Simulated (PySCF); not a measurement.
# C4H5BCl2: core binding energies at several levels of theory, part 3 of 4

PySCF 2.14.0. Atoms count from 0. The steps go on from the part before.

## (7) Core holes by ΔSCF: HF, X2C

The job: settings as JSON, then the geometry in Å.

```
{"job": {"kind": "xps", "xc": "HF"}, "charge": 0, "multiplicity": 1}
C     -1.599010     0.191413     0.896844
C     -0.376603    -0.618262     0.872058
C      0.333110    -1.650604     0.580932
C      1.096906    -0.532731     1.286688
B      2.054208     0.385897     0.502645
Cl     3.422402     1.154633     1.290330
Cl     1.788682     0.714526    -1.206464
H     -2.439585    -0.336958     0.425452
H     -1.873144     0.447368     1.932624
H     -1.429893     1.140079     0.362370
H      0.471989    -2.634362     0.143534
H      1.329938    -0.669908     2.355823
```

With the program's defaults for keys left out, this is: delta-SCF UKS HF, pcX-2 on the ionised atom, pcseg-1 elsewhere, spin-free X2C.

What it wrote:

```text
ground state, core basis on atom 0 (C), 162 functions
  cycle   1  E = -1100.45705423  |g| = 5.07e-01
  cycle   2  E = -1100.54140954  |g| = 2.23e-01
  cycle   3  E = -1100.55596965  |g| = 6.50e-02
  cycle   4  E = -1100.55773915  |g| = 1.58e-02
  cycle   5  E = -1100.55782297  |g| = 4.28e-03
  cycle   6  E = -1100.55783384  |g| = 1.53e-03
  cycle   7  E = -1100.55783500  |g| = 5.30e-04
  cycle   8  E = -1100.55783519  |g| = 1.45e-04
  E(ground) = -1100.55783519 Eh
hole in C 1s of atom 0
  cycle   1  E = -1089.29569763  |g| = 1.49e+00
  cycle   2  E = -1089.64814959  |g| = 7.54e-01
  cycle   3  E = -1089.83683757  |g| = 1.28e-01
  cycle   4  E = -1089.84360161  |g| = 4.49e-02
  cycle   5  E = -1089.84470626  |g| = 1.64e-02
  cycle   6  E = -1089.84518521  |g| = 9.34e-03
  cycle   7  E = -1089.84538950  |g| = 4.15e-03
  cycle   8  E = -1089.84543277  |g| = 2.19e-03
  cycle   9  E = -1089.84545074  |g| = 1.95e-03
  cycle  10  E = -1089.84546429  |g| = 1.90e-03
  cycle  11  E = -1089.84548750  |g| = 1.85e-03
  cycle  12  E = -1089.84555837  |g| = 1.71e-03
  cycle  13  E = -1089.84575058  |g| = 1.13e-03
  cycle  14  E = -1089.84576065  |g| = 5.15e-04
  cycle  15  E = -1089.84576696  |g| = 2.94e-04
  E(ion) = -1089.84576696 Eh   <S^2> = 0.8425   hole on atom = 1.000   binding energy = 291.490 eV
ground state, core basis on atom 1 (C), 162 functions
  cycle   1  E = -1100.56434573  |g| = 3.12e-02
  cycle   2  E = -1100.56446933  |g| = 6.42e-03
  cycle   3  E = -1100.56447871  |g| = 3.37e-03
  cycle   4  E = -1100.56448147  |g| = 5.36e-04
  cycle   5  E = -1100.56448161  |g| = 2.65e-04
  E(ground) = -1100.56448161 Eh
hole in C 1s of atom 1
  cycle   1  E = -1089.28505121  |g| = 1.51e+00
  cycle   2  E = -1089.52408924  |g| = 9.97e-01
  cycle   3  E = -1089.85346399  |g| = 1.65e-01
  cycle   4  E = -1089.86635858  |g| = 4.91e-02
  cycle   5  E = -1089.86824156  |g| = 2.57e-02
  cycle   6  E = -1089.86995150  |g| = 2.00e-02
  cycle   7  E = -1089.87197618  |g| = 1.61e-02
  cycle   8  E = -1089.87384106  |g| = 1.21e-02
  cycle   9  E = -1089.87512683  |g| = 6.13e-03
  cycle  10  E = -1089.87539293  |g| = 2.61e-03
  cycle  11  E = -1089.87542367  |g| = 1.19e-03
  cycle  12  E = -1089.87542728  |g| = 6.53e-04
  cycle  13  E = -1089.87542841  |g| = 3.90e-04
  E(ion) = -1089.87542841 Eh   <S^2> = 1.0621   hole on atom = 1.000   binding energy = 290.864 eV
ground state, core basis on atom 2 (C), 162 functions
  cycle   1  E = -1100.56242404  |g| = 2.89e-02
  cycle   2  E = -1100.56251893  |g| = 9.90e-03
  cycle   3  E = -1100.56253785  |g| = 4.78e-03
  cycle   4  E = -1100.56254335  |g| = 3.27e-04
  E(ground) = -1100.56254335 Eh
hole in C 1s of atom 2
  cycle   1  E = -1089.29547791  |g| = 1.50e+00
  cycle   2  E = -1089.57692586  |g| = 9.38e-01
  cycle   3  E = -1089.86872586  |g| = 1.46e-01
  cycle   4  E = -1089.87896228  |g| = 4.46e-02
  cycle   5  E = -1089.88049857  |g| = 2.29e-02
  cycle   6  E = -1089.88179217  |g| = 1.58e-02
  cycle   7  E = -1089.88291256  |g| = 1.09e-02
  cycle   8  E = -1089.88351396  |g| = 7.26e-03
  cycle   9  E = -1089.88388300  |g| = 3.75e-03
  cycle  10  E = -1089.88398213  |g| = 1.55e-03
  cycle  11  E = -1089.88399324  |g| = 8.17e-04
  cycle  12  E = -1089.88399533  |g| = 4.76e-04
  E(ion) = -1089.88399533 Eh   <S^2> = 0.9127   hole on atom = 1.000   binding energy = 290.578 eV
ground state, core basis on atom 3 (C), 162 functions
  cycle   1  E = -1100.56147192  |g| = 2.80e-02
  cycle   2  E = -1100.56156399  |g| = 6.28e-03
  cycle   3  E = -1100.56157277  |g| = 3.55e-03
  cycle   4  E = -1100.56157598  |g| = 4.96e-04
  E(ground) = -1100.56157598 Eh
hole in C 1s of atom 3
  cycle   1  E = -1089.31339757  |g| = 1.50e+00
  cycle   2  E = -1089.61496862  |g| = 8.78e-01
  cycle   3  E = -1089.87597112  |g| = 1.31e-01
  cycle   4  E = -1089.88357190  |g| = 2.77e-02
  cycle   5  E = -1089.88425065  |g| = 1.59e-02
  cycle   6  E = -1089.88467426  |g| = 9.14e-03
  cycle   7  E = -1089.88489670  |g| = 3.33e-03
  cycle   8  E = -1089.88492370  |g| = 1.16e-03
  cycle   9  E = -1089.88492636  |g| = 4.47e-04
  E(ion) = -1089.88492636 Eh   <S^2> = 0.7901   hole on atom = 1.000   binding energy = 290.526 eV
ground state, core basis on atom 4 (B), 162 functions
  cycle   1  E = -1100.55743139  |g| = 3.32e-02
  cycle   2  E = -1100.55763944  |g| = 9.41e-03
  cycle   3  E = -1100.55766202  |g| = 3.54e-03
  cycle   4  E = -1100.55766594  |g| = 5.70e-04
  cycle   5  E = -1100.55766613  |g| = 2.42e-04
  E(ground) = -1100.55766613 Eh
hole in B 1s of atom 4
  cycle   1  E = -1092.85541078  |g| = 1.16e+00
  cycle   2  E = -1092.98413648  |g| = 7.93e-01
  cycle   3  E = -1093.25396478  |g| = 1.84e-01
  cycle   4  E = -1093.27160481  |g| = 2.50e-02
  cycle   5  E = -1093.27244859  |g| = 1.40e-02
  cycle   6  E = -1093.27285229  |g| = 8.71e-03
  cycle   7  E = -1093.27307862  |g| = 4.86e-03
  cycle   8  E = -1093.27316964  |g| = 2.83e-03
  cycle   9  E = -1093.27320075  |g| = 1.66e-03
  cycle  10  E = -1093.27321596  |g| = 9.06e-04
  cycle  11  E = -1093.27322175  |g| = 5.26e-04
  cycle  12  E = -1093.27322379  |g| = 2.81e-04
  E(ion) = -1093.27322379 Eh   <S^2> = 0.8054   hole on atom = 1.000   binding energy = 198.220 eV
ground state, core basis on atom 5 (Cl), 173 functions
  cycle   1  E = -1100.74324273  |g| = 1.15e-01
  cycle   2  E = -1100.74344089  |g| = 9.79e-03
  cycle   3  E = -1100.74345050  |g| = 2.55e-03
  cycle   4  E = -1100.74345186  |g| = 7.46e-04
  cycle   5  E = -1100.74345216  |g| = 3.00e-04
  E(ground) = -1100.74345216 Eh
hole in Cl 1s of atom 5
  cycle   1  E = -995.53375865  |g| = 5.42e+00
  cycle   2  E = -996.63493804  |g| = 1.14e+00
  cycle   3  E = -996.74810940  |g| = 1.04e-01
  cycle   4  E = -996.75031035  |g| = 1.67e-02
  cycle   5  E = -996.75044198  |g| = 4.81e-03
  cycle   6  E = -996.75046198  |g| = 1.89e-03
  cycle   7  E = -996.75046589  |g| = 6.27e-04
  cycle   8  E = -996.75046653  |g| = 2.56e-04
  E(ion) = -996.75046653 Eh   <S^2> = 0.7526   hole on atom = 1.000   binding energy = 2829.793 eV
hole in Cl 2p of atom 5
  cycle   1  E = -1092.71406011  |g| = 1.63e+00
  cycle   2  E = -1093.11679386  |g| = 5.51e-01
  cycle   3  E = -1093.16286601  |g| = 3.20e-02
  cycle   4  E = -1093.16346722  |g| = 1.35e-02
  cycle   5  E = -1093.16359845  |g| = 5.65e-03
  cycle   6  E = -1093.16364036  |g| = 2.36e-03
  cycle   7  E = -1093.16364838  |g| = 8.55e-04
  cycle   8  E = -1093.16364951  |g| = 3.45e-04
  E(ion) = -1093.16364951 Eh   <S^2> = 0.7579   hole on atom = 1.001   binding energy = 206.257 eV
  2p3/2 = 205.703 eV   2p1/2 = 207.308 eV
```

Run time: 87 s. Hardware: 1 thread of Arm Neoverse N1, shared host; peak memory 0.64 GiB.

Binding energies by hole, beside the orbital energy of the ground state; the difference holds orbital relaxation and, for a density functional, its self-interaction error:

| hole | stands for | environment | ΔSCF (eV; 2p as the shell's mean) | −ε (eV) | ⟨S²⟩ |
| --- | --- | --- | --- | --- | --- |
| C1s on C0 | C0 | allylic methyl carbon | 291.49 | 306.5 | 0.843 |
| C1s on C1 | C1 | fully substituted alkene carbon | 290.86 (doubtful) | 306.9 | 1.062 |
| C1s on C2 | C2 | alkene CH | 290.58 (doubtful) | 306.6 | 0.913 |
| C1s on C3 | C3 | three-membered-ring carbon | 290.53 | 306.1 | 0.790 |
| B1s on B4 | B4 | boron bonded to C, 2 Cl | 198.22 | 209.6 | 0.805 |
| Cl1s on Cl5 | Cl5, Cl6 | chlorine bonded to B | 2829.79 | 2862.9 | 0.753 |
| Cl2p on Cl5 | Cl5, Cl6 | chlorine bonded to B | 206.24 | 218.5 | 0.758 |

Each hole run stands for the others of its class of like atoms.

Doubtful: the ion did not converge, its hole moved, or its ⟨S²⟩ is well above 0.75.

With the spin-orbit splitting: Cl5 2p3/2 205.70, 2p1/2 207.31 eV. The table gives each 2p level as the mean over the whole 2p shell (two parts 2p3/2, one part 2p1/2), which differs a little from the single hole in the log.

## (8) X-ray photoelectron lines: SCAN, X2C

Same as in step 7 but for these lines:

```diff
@@ -1,2 +1,2 @@
-{"job": {"kind": "xps", "xc": "HF"}, "charge": 0, "multiplicity": 1}
+{"job": {"kind": "xps", "basis": "pcX-1"}, "charge": 0, "multiplicity": 1}
 C     -1.599010     0.191413     0.896844
```

Method: delta-SCF UKS SCAN, pcX-1 on the ionised atom, pcseg-1 elsewhere, spin-free X2C.

What it wrote:

```text
ground state, core basis on atom 0 (C), 141 functions
  cycle   1  E = -1103.14334876  |g| = 4.36e-01
  cycle   2  E = -1103.12010560  |g| = 5.22e-01
  cycle   3  E = -1103.19481606  |g| = 7.77e-02
  cycle   4  E = -1103.19650894  |g| = 2.75e-02
  cycle   5  E = -1103.19667125  |g| = 1.32e-02
  cycle   6  E = -1103.19670777  |g| = 5.47e-03
  cycle   7  E = -1103.19671741  |g| = 1.73e-03
  cycle   8  E = -1103.19671847  |g| = 5.40e-04
  cycle   9  E = -1103.19671867  |g| = 1.54e-04
  E(ground) = -1103.21504143 Eh
hole in C 1s of atom 0
  cycle   1  E = -1091.92519054  |g| = 1.50e+00
  cycle   2  E = -1091.02709814  |g| = 1.92e+00
  cycle   3  E = -1092.27822625  |g| = 6.20e-01
  cycle   4  E = -1092.37055768  |g| = 4.61e-01
  cycle   5  E = -1092.48039001  |g| = 5.99e-02
  cycle   6  E = -1092.48150117  |g| = 3.17e-02
  cycle   7  E = -1092.48202507  |g| = 7.12e-03
  cycle   8  E = -1092.48205579  |g| = 4.84e-03
  cycle   9  E = -1092.48207368  |g| = 2.21e-03
  cycle  10  E = -1092.48208785  |g| = 1.82e-03
  cycle  11  E = -1092.48210227  |g| = 1.62e-03
  cycle  12  E = -1092.48211545  |g| = 1.49e-03
  cycle  13  E = -1092.48214323  |g| = 1.16e-03
  cycle  14  E = -1092.48216257  |g| = 1.16e-03
  cycle  15  E = -1092.48216239  |g| = 8.39e-04
  cycle  16  E = -1092.48216240  |g| = 6.45e-04
  cycle  17  E = -1092.48216288  |g| = 3.84e-04
  E(ion) = -1092.49958671 Eh   <S^2> = 0.7786   hole on atom = 1.000   binding energy = 291.582 eV
ground state, core basis on atom 1 (C), 141 functions
  cycle   1  E = -1103.19706943  |g| = 4.57e-02
  cycle   2  E = -1103.19638056  |g| = 6.90e-02
  cycle   3  E = -1103.19744238  |g| = 1.89e-02
  cycle   4  E = -1103.19752770  |g| = 4.67e-03
  cycle   5  E = -1103.19753350  |g| = 1.02e-03
  cycle   6  E = -1103.19753570  |g| = 2.38e-04
  E(ground) = -1103.21621988 Eh
hole in C 1s of atom 1
  cycle   1  E = -1091.91116639  |g| = 1.52e+00
  cycle   2  E = -1088.96989431  |g| = 2.49e+00
  cycle   3  E = -1092.08113256  |g| = 7.57e-01
  cycle   4  E = -1092.37604205  |g| = 4.95e-01
  cycle   5  E = -1092.46363150  |g| = 2.53e-01
  cycle   6  E = -1092.49479358  |g| = 4.72e-02
  cycle   7  E = -1092.49601458  |g| = 1.76e-02
  cycle   8  E = -1092.49634343  |g| = 8.41e-03
  cycle   9  E = -1092.49648385  |g| = 6.26e-03
  cycle  10  E = -1092.49661219  |g| = 4.31e-03
  cycle  11  E = -1092.49667494  |g| = 2.12e-03
  cycle  12  E = -1092.49668419  |g| = 8.10e-04
  cycle  13  E = -1092.49668547  |g| = 3.56e-04
  E(ion) = -1092.51448452 Eh   <S^2> = 0.8459   hole on atom = 1.000   binding energy = 291.209 eV
ground state, core basis on atom 2 (C), 141 functions
  cycle   1  E = -1103.19711642  |g| = 5.77e-02
  cycle   2  E = -1103.19326097  |g| = 1.35e-01
  cycle   3  E = -1103.19789107  |g| = 6.62e-03
  cycle   4  E = -1103.19790427  |g| = 3.28e-03
  cycle   5  E = -1103.19790391  |g| = 6.71e-04
  cycle   6  E = -1103.19790406  |g| = 1.85e-04
  E(ground) = -1103.21656626 Eh
hole in C 1s of atom 2
  cycle   1  E = -1091.92547188  |g| = 1.51e+00
  cycle   2  E = -1089.22219548  |g| = 2.38e+00
  cycle   3  E = -1092.07969303  |g| = 7.88e-01
  cycle   4  E = -1092.41502760  |g| = 4.55e-01
  cycle   5  E = -1092.48826170  |g| = 2.20e-01
  cycle   6  E = -1092.51131472  |g| = 3.95e-02
  cycle   7  E = -1092.51210031  |g| = 1.80e-02
  cycle   8  E = -1092.51234564  |g| = 5.95e-03
  cycle   9  E = -1092.51238217  |g| = 4.75e-03
  cycle  10  E = -1092.51240553  |g| = 2.26e-03
  cycle  11  E = -1092.51241492  |g| = 1.05e-03
  cycle  12  E = -1092.51241743  |g| = 4.74e-04
  E(ion) = -1092.53020405 Eh   <S^2> = 0.7959   hole on atom = 1.000   binding energy = 290.791 eV
ground state, core basis on atom 3 (C), 141 functions
  cycle   1  E = -1103.19646970  |g| = 4.39e-02
  cycle   2  E = -1103.19527072  |g| = 7.88e-02
  cycle   3  E = -1103.19683526  |g| = 1.50e-02
  cycle   4  E = -1103.19689181  |g| = 5.70e-03
  cycle   5  E = -1103.19689776  |g| = 1.43e-03
  cycle   6  E = -1103.19689849  |g| = 3.78e-04
  E(ground) = -1103.21533734 Eh
hole in C 1s of atom 3
  cycle   1  E = -1091.93801750  |g| = 1.52e+00
  cycle   2  E = -1090.87686893  |g| = 2.05e+00
  cycle   3  E = -1092.41881010  |g| = 4.42e-01
  cycle   4  E = -1092.47710561  |g| = 2.58e-01
  cycle   5  E = -1092.51341604  |g| = 6.89e-02
  cycle   6  E = -1092.51557054  |g| = 2.26e-02
  cycle   7  E = -1092.51580730  |g| = 1.05e-02
  cycle   8  E = -1092.51586271  |g| = 5.26e-03
  cycle   9  E = -1092.51588418  |g| = 1.63e-03
  cycle  10  E = -1092.51588861  |g| = 8.81e-04
  cycle  11  E = -1092.51588729  |g| = 3.53e-04
  E(ion) = -1092.53237810 Eh   <S^2> = 0.7723   hole on atom = 1.000   binding energy = 290.698 eV
ground state, core basis on atom 4 (B), 141 functions
  cycle   1  E = -1103.19312683  |g| = 3.50e-02
  cycle   2  E = -1103.19272233  |g| = 4.78e-02
  cycle   3  E = -1103.19333882  |g| = 7.32e-03
  cycle   4  E = -1103.19335293  |g| = 3.32e-03
  cycle   5  E = -1103.19335342  |g| = 5.32e-04
  cycle   6  E = -1103.19335459  |g| = 3.64e-04
  E(ground) = -1103.21369933 Eh
hole in B 1s of atom 4
  cycle   1  E = -1095.50856662  |g| = 1.18e+00
  cycle   2  E = -1093.19340510  |g| = 2.26e+00
  cycle   3  E = -1095.78041988  |g| = 4.95e-01
  cycle   4  E = -1095.87082784  |g| = 3.13e-01
  cycle   5  E = -1095.92332040  |g| = 1.38e-01
  cycle   6  E = -1095.93597080  |g| = 3.76e-02
  cycle   7  E = -1095.93689424  |g| = 1.38e-02
  cycle   8  E = -1095.93705209  |g| = 9.48e-03
  cycle   9  E = -1095.93711200  |g| = 6.76e-03
  cycle  10  E = -1095.93715140  |g| = 4.24e-03
  cycle  11  E = -1095.93716422  |g| = 2.34e-03
  cycle  12  E = -1095.93716630  |g| = 1.21e-03
  cycle  13  E = -1095.93716972  |g| = 7.45e-04
  cycle  14  E = -1095.93716824  |g| = 3.17e-04
  E(ion) = -1095.95274289 Eh   <S^2> = 0.8247   hole on atom = 1.000   binding energy = 197.581 eV
ground state, core basis on atom 5 (Cl), 153 functions
  cycle   1  E = -1103.37817256  |g| = 3.13e-01
  cycle   2  E = -1103.37831330  |g| = 2.56e-02
  cycle   3  E = -1103.37827493  |g| = 1.77e-02
  cycle   4  E = -1103.37833052  |g| = 1.21e-02
  cycle   5  E = -1103.37836416  |g| = 2.33e-03
  cycle   6  E = -1103.37836572  |g| = 5.58e-04
  cycle   7  E = -1103.37836515  |g| = 2.00e-04
  E(ground) = -1103.38081010 Eh
hole in Cl 1s of atom 5
  cycle   1  E = -998.17353766  |g| = 5.47e+00
  cycle   2  E = -998.30267709  |g| = 2.26e+00
  cycle   3  E = -998.77938158  |g| = 1.05e+00
  cycle   4  E = -999.33271571  |g| = 3.86e-01
  cycle   5  E = -999.40351364  |g| = 1.57e-01
  cycle   6  E = -999.41516699  |g| = 5.10e-02
  cycle   7  E = -999.41608763  |g| = 3.07e-02
  cycle   8  E = -999.41650778  |g| = 1.23e-02
  cycle   9  E = -999.41658836  |g| = 2.63e-03
  cycle  10  E = -999.41659259  |g| = 1.16e-03
  cycle  11  E = -999.41659411  |g| = 2.71e-04
  E(ion) = -999.42774636 Eh   <S^2> = 0.7522   hole on atom = 1.000   binding energy = 2828.707 eV
hole in Cl 2p of atom 5
  cycle   1  E = -1095.30792266  |g| = 1.70e+00
  cycle   2  E = -1095.09868881  |g| = 1.35e+00
  cycle   3  E = -1095.59411126  |g| = 5.16e-01
  cycle   4  E = -1095.75122200  |g| = 1.76e-01
  cycle   5  E = -1095.76689495  |g| = 5.51e-02
  cycle   6  E = -1095.76814311  |g| = 2.38e-02
  cycle   7  E = -1095.76842000  |g| = 7.96e-03
  cycle   8  E = -1095.76844922  |g| = 3.68e-03
  cycle   9  E = -1095.76845409  |g| = 1.41e-03
  cycle  10  E = -1095.76845728  |g| = 2.27e-04
  E(ion) = -1095.78092394 Eh   <S^2> = 0.7516   hole on atom = 1.001   binding energy = 206.803 eV
  2p3/2 = 206.208 eV   2p1/2 = 207.850 eV
```

It took 82 s on 1 thread of Arm Neoverse N1, shared host; peak memory 0.53 GiB.

Binding energies by hole, beside the orbital energy of the ground state; the difference holds orbital relaxation and, for a density functional, its self-interaction error:

| hole | stands for | environment | ΔSCF (eV; 2p as the shell's mean) | −ε (eV) | ⟨S²⟩ |
| --- | --- | --- | --- | --- | --- |
| C1s on C0 | C0 | allylic methyl carbon | 291.58 | 274.3 | 0.779 |
| C1s on C1 | C1 | fully substituted alkene carbon | 291.21 | 274.7 | 0.846 |
| C1s on C2 | C2 | alkene CH | 290.79 | 274.4 | 0.796 |
| C1s on C3 | C3 | three-membered-ring carbon | 290.70 | 274.0 | 0.772 |
| B1s on B4 | B4 | boron bonded to C, 2 Cl | 197.58 | 182.2 | 0.825 |
| Cl1s on Cl5 | Cl5, Cl6 | chlorine bonded to B | 2828.71 | 2763.8 | 0.752 |
| Cl2p on Cl5 | Cl5, Cl6 | chlorine bonded to B | 206.76 | 193.6 | 0.752 |

Each hole run stands for the others of its class of like atoms.

With the spin-orbit splitting: Cl5 2p3/2 206.21, 2p1/2 207.85 eV. The table gives each 2p level as the mean over the whole 2p shell (two parts 2p3/2, one part 2p1/2), which differs a little from the single hole in the log.

(Continued in part 4 of 4.)
